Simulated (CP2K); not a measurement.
# GFN1-xTB run of CHCuO2 (Cu(CO)(OH))

What is the energy change on altering one bond length of CHCuO2 (Cu(CO)(OH)) at GFN1-xTB? 

The results are computed with CP2K 2026.2.

## Step 1: The molecule

CHCuO2 has 5 atoms, charge 0, and is taken as a singlet. As SMILES, `[O+]#[C-]->[Cu][OH]`. The shape comes from GFN2-xTB, which is rough for such elements, and wasn't checked as a minimum. This is one conformer, not always the lowest.

Bond lengths: Cu1–C2 1.719 Å, C2–O3 1.139 Å, Cu1–O4 1.664 Å, O4–H5 0.953 Å. Angles: Cu1–C2–O3 179.6°, C2–Cu1–O4 178.6°, Cu1–O4–H5 128.5°.

## Step 2: Energy and forces at GFN1-xTB

Contents of job.inp:

```
&GLOBAL
   PROJECT_NAME job
   RUN_TYPE ENERGY_FORCE
   PRINT_LEVEL MEDIUM
&END

&FORCE_EVAL
   METHOD QS
   &DFT
      CHARGE 0
      MULTIPLICITY 1
      &QS
         METHOD XTB
         EPS_DEFAULT 1.0E-10
         &XTB
            GFN_TYPE 1
            CHECK_ATOMIC_CHARGES F
         &END
      &END
      &POISSON
         PERIODIC NONE
         POISSON_SOLVER ANALYTIC
      &END
      &SCF
         SCF_GUESS ATOMIC
         EPS_SCF 1.0E-07
         MAX_SCF 80
         ADDED_MOS 2
         &DIAGONALIZATION
            ALGORITHM STANDARD
         &END
         &MIXING
            METHOD BROYDEN_MIXING
            ALPHA 0.3
            NBUFFER 8
         &END
         &SMEAR ON
            METHOD FERMI_DIRAC
            ELECTRONIC_TEMPERATURE [K] 300
         &END
      &END
      &PRINT
         &MOMENTS
            PERIODIC F
            REFERENCE COM
            MAX_MOMENT 1
         &END
         &MO ON
            ENERGIES T
            OCCUPATION_NUMBERS T
            NDIGITS 6
            &EACH
               QS_SCF 0
            &END
            ADD_LAST NUMERIC
         &END
         &HIRSHFELD OFF
         &END
      &END
   &END
   # structure
   &SUBSYS
      # vacuum box
      &CELL
         ABC [angstrom] 8.3 8.8 13.1
         PERIODIC NONE
      &END
      &COORD
         Cu    -0.045400     0.118670    -0.132730
         C     -0.077880     0.172830     1.585220
         O     -0.094900     0.201750     2.723910
         O     -0.027250     0.104150    -1.796220
         H      0.245440    -0.597400    -2.380170
      &END
      &TOPOLOGY
         &CENTER_COORDINATES
         &END
      &END
   &END
   &PRINT
      &FORCES ON
      &END
   &END
&END
```

The run is started by

```
OMP_NUM_THREADS=1 cp2k.psmp job.inp > job.out
```

Output:

```text
CP2K| version string:                                       CP2K version 2026.2
[...]
 GLOBAL| Method name                                                        CP2K
[...]
 GLOBAL| Run type                                                   ENERGY_FORCE
[...]
                             - Atoms:                                          5
[...]
                             - Spherical basis functions:                     23
[...]
 Number of electrons:                                                         28
[...]
     1 NoMix/Diag. 0.30E+00    0.0     1.78301775       -16.1784338113 -1.62E+01
 *** WARNING in qs_mo_occupation.F:754 :: Fermi-Dirac smearing includes ***
 *** the last MO => Add more MOs for proper smearing.                   ***
[...]
    49 Broy./Diag. 0.30E+00    0.0     0.00000006       -16.4951120812 -6.50E-08
  *** SCF run converged in    49 steps ***
[...]
  Fermi energy:                                                -0.34516151570201
[...]
 TB_DIPOLE| Moment [Debye]          0.43309107      -1.14552967       0.14897057
 TB_DIPOLE| Derivative [a.u.]       0.00000000       0.00000000       0.00000000
[...]
 ENERGY| Total FORCE_EVAL ( QS ) energy [hartree]            -16.495112099308983
 FORCES| Atomic forces [hartree/bohr]
 FORCES|   Atom     x               y               z               |f|
 FORCES|      1 -1.32029857E-03  3.42709663E-03 -4.05245871E-03   5.46905853E-03
 FORCES|      2 -9.02420673E-04  1.93575030E-03  2.82286962E-02   2.83093762E-02
 FORCES|      3 -3.66680889E-05 -4.87185167E-05  5.85800311E-03   5.85832045E-03
 FORCES|      4  3.83421513E-03 -9.63040581E-03 -1.99790569E-02   2.25079683E-02
 FORCES|      5 -1.57482780E-03  4.31627740E-03 -1.00551837E-02   1.10551822E-02
 FORCES| Sum    -4.33680869E-19 -7.19910243E-17 -2.61943245E-16
 FORCES| Total atomic force                                       2.71656326E-16
[...]
```

It took 0.54 s on 1 thread of Arm Neoverse N1, shared host; peak memory 0.15 GiB.

## Step 3: The distorted shape, same level

Contents of qs.inp:

```
&GLOBAL
 PROJECT qs
 RUN_TYPE ENERGY_FORCE
 PRINT_LEVEL MEDIUM
&END GLOBAL

&FORCE_EVAL
 METHOD QUICKSTEP
 &DFT
  CHARGE 0
  MULTIPLICITY 1
  # Quickstep
  &QS
   METHOD XTB
   EPS_DEFAULT 1.0E-10
   &XTB
    GFN_TYPE 1
    CHECK_ATOMIC_CHARGES F
   &END XTB
  &END QS
  # cluster boundary conditions
  &POISSON
   PERIODIC NONE
   POISSON_SOLVER ANALYTIC
  &END POISSON
  &SCF
   SCF_GUESS ATOMIC
   EPS_SCF 1.0E-07
   MAX_SCF 80
   ADDED_MOS 2
   &DIAGONALIZATION
    ALGORITHM STANDARD
   &END DIAGONALIZATION
   &MIXING
    METHOD BROYDEN_MIXING
    ALPHA 0.3
    NBUFFER 8
   &END MIXING
   &SMEAR ON
    METHOD FERMI_DIRAC
    ELECTRONIC_TEMPERATURE [K] 300
   &END SMEAR
  &END SCF
  &PRINT
   &MOMENTS
    PERIODIC F
    REFERENCE COM
    MAX_MOMENT 1
   &END MOMENTS
   &MO ON
    ENERGIES T
    OCCUPATION_NUMBERS T
    NDIGITS 6
    &EACH
     QS_SCF 0
    &END EACH
    ADD_LAST NUMERIC
   &END MO
   &HIRSHFELD OFF
   &END HIRSHFELD
  &END PRINT
 &END DFT
 # structure
 &SUBSYS
  # box in angstrom
  &CELL
   ABC [angstrom] 8.3 8.8 13.3
   PERIODIC NONE
  &END CELL
  &COORD
   Cu    -0.041996     0.112887    -0.360447
   C     -0.074476     0.167047     1.357503
   O     -0.094900     0.201750     2.723910
   O     -0.023846     0.098367    -2.023937
   H      0.248844    -0.603183    -2.607887
  &END COORD
  &TOPOLOGY
   &CENTER_COORDINATES
   &END CENTER_COORDINATES
  &END TOPOLOGY
 &END SUBSYS
 # extra output
 &PRINT
  &FORCES ON
  &END FORCES
 &END PRINT
&END FORCE_EVAL
```

The run is started by

```
OMP_NUM_THREADS=1 cp2k.psmp -i qs.inp > qs.out 2>&1
```

Output:

```text
CP2K| version string:                                       CP2K version 2026.2
[...]
 GLOBAL| Method name                                                        CP2K
[...]
 GLOBAL| Run type                                                   ENERGY_FORCE
[...]
                             - Atoms:                                          5
[...]
                             - Spherical basis functions:                     23
[...]
 Number of electrons:                                                         28
[...]
     1 NoMix/Diag. 0.30E+00    0.0     1.74845701       -16.0098993209 -1.60E+01
[...]
 *** WARNING in qs_mo_occupation.F:754 :: Fermi-Dirac smearing includes ***
 *** the last MO => Add more MOs for proper smearing.                   ***
[...]
 *** WARNING in qs_mo_occupation.F:754 :: Fermi-Dirac smearing includes ***
 *** the last MO => Add more MOs for proper smearing.                   ***
[...]
 *** WARNING in qs_mo_occupation.F:754 :: Fermi-Dirac smearing includes ***
 *** the last MO => Add more MOs for proper smearing.                   ***
[...]
 *** WARNING in qs_mo_occupation.F:754 :: Fermi-Dirac smearing includes ***
 *** the last MO => Add more MOs for proper smearing.                   ***
[...]
 *** WARNING in qs_mo_occupation.F:754 :: Fermi-Dirac smearing includes ***
 *** the last MO => Add more MOs for proper smearing.                   ***
[...]
    61 Broy./Diag. 0.30E+00    0.0     0.00000006       -16.4338921614  2.44E-07
  *** SCF run converged in    61 steps ***
[...]
  Fermi energy:                                                -0.38081315052171
[...]
 TB_DIPOLE| Moment [Debye]          0.48477356      -1.24031763      -2.32992890
 TB_DIPOLE| Derivative [a.u.]       0.00000000       0.00000000       0.00000000
[...]
 ENERGY| Total FORCE_EVAL ( QS ) energy [hartree]            -16.433892102718566
 FORCES| Atomic forces [hartree/bohr]
 FORCES|   Atom     x               y               z               |f|
 FORCES|      1 -2.51991558E-03  6.40748498E-03  6.07505790E-03   9.18216569E-03
 FORCES|      2 -3.53166953E-03  5.92410234E-03  2.42035441E-01   2.42133687E-01
 FORCES|      3  3.33140294E-03 -5.66350367E-03 -2.25585150E-01   2.25680822E-01
 FORCES|      4  4.38492275E-03 -1.12409815E-02 -1.14905581E-02   1.66619368E-02
 FORCES|      5 -1.66474058E-03  4.57289783E-03 -1.10347902E-02   1.20602384E-02
 FORCES| Sum     9.10729825E-18  1.47451495E-17  3.46944695E-17
 FORCES| Total atomic force                                       3.87823224E-17
[...]
```

Wall time 0.56 s (1 thread of Arm Neoverse N1, shared host); peak memory 0.15 GiB.

## Step 4: What came out

At GFN1-xTB:

| quantity | value |
| --- | --- |
| first shape: total energy | -16.49511 Eh |
| first shape: dipole moment (from atomic charges alone) | 1.23 D |
| first shape: HOMO energy | -10.73 eV |
| first shape: LUMO energy | -8.50 eV |
| first shape: HOMO–LUMO gap | 2.24 eV |
| first shape: dispersion energy | -2.70 kJ/mol |
| first shape: largest force on an atom | 1.456 eV/Å |
| distorted shape: total energy | -16.43389 Eh |
| distorted shape: dipole moment (from atomic charges alone) | 2.68 D |
| distorted shape: HOMO energy | -11.12 eV |
| distorted shape: LUMO energy | -9.61 eV |
| distorted shape: HOMO–LUMO gap | 1.51 eV |
| distorted shape: dispersion energy | -2.67 kJ/mol |
| distorted shape: largest force on an atom | 12.451 eV/Å |
| energy change with the C2–O3 bond stretched from 1.139 to 1.367 Å | 1.666 eV |

In words: With the C2–O3 bond stretched from 1.139 to 1.367 Å the energy rises by 1.67 eV (38 kcal/mol). The first shape isn't relaxed at this level, so the change isn't measured from a minimum. The largest force (first shape) is 1.46 eV/Å: the shape isn't a stationary point for this species at this level. The dipole (first shape) comes from point charges on the atoms alone, without atomic dipoles, so it is partial. The dipole (distorted shape) comes from point charges on the atoms alone, without atomic dipoles, so it is partial.
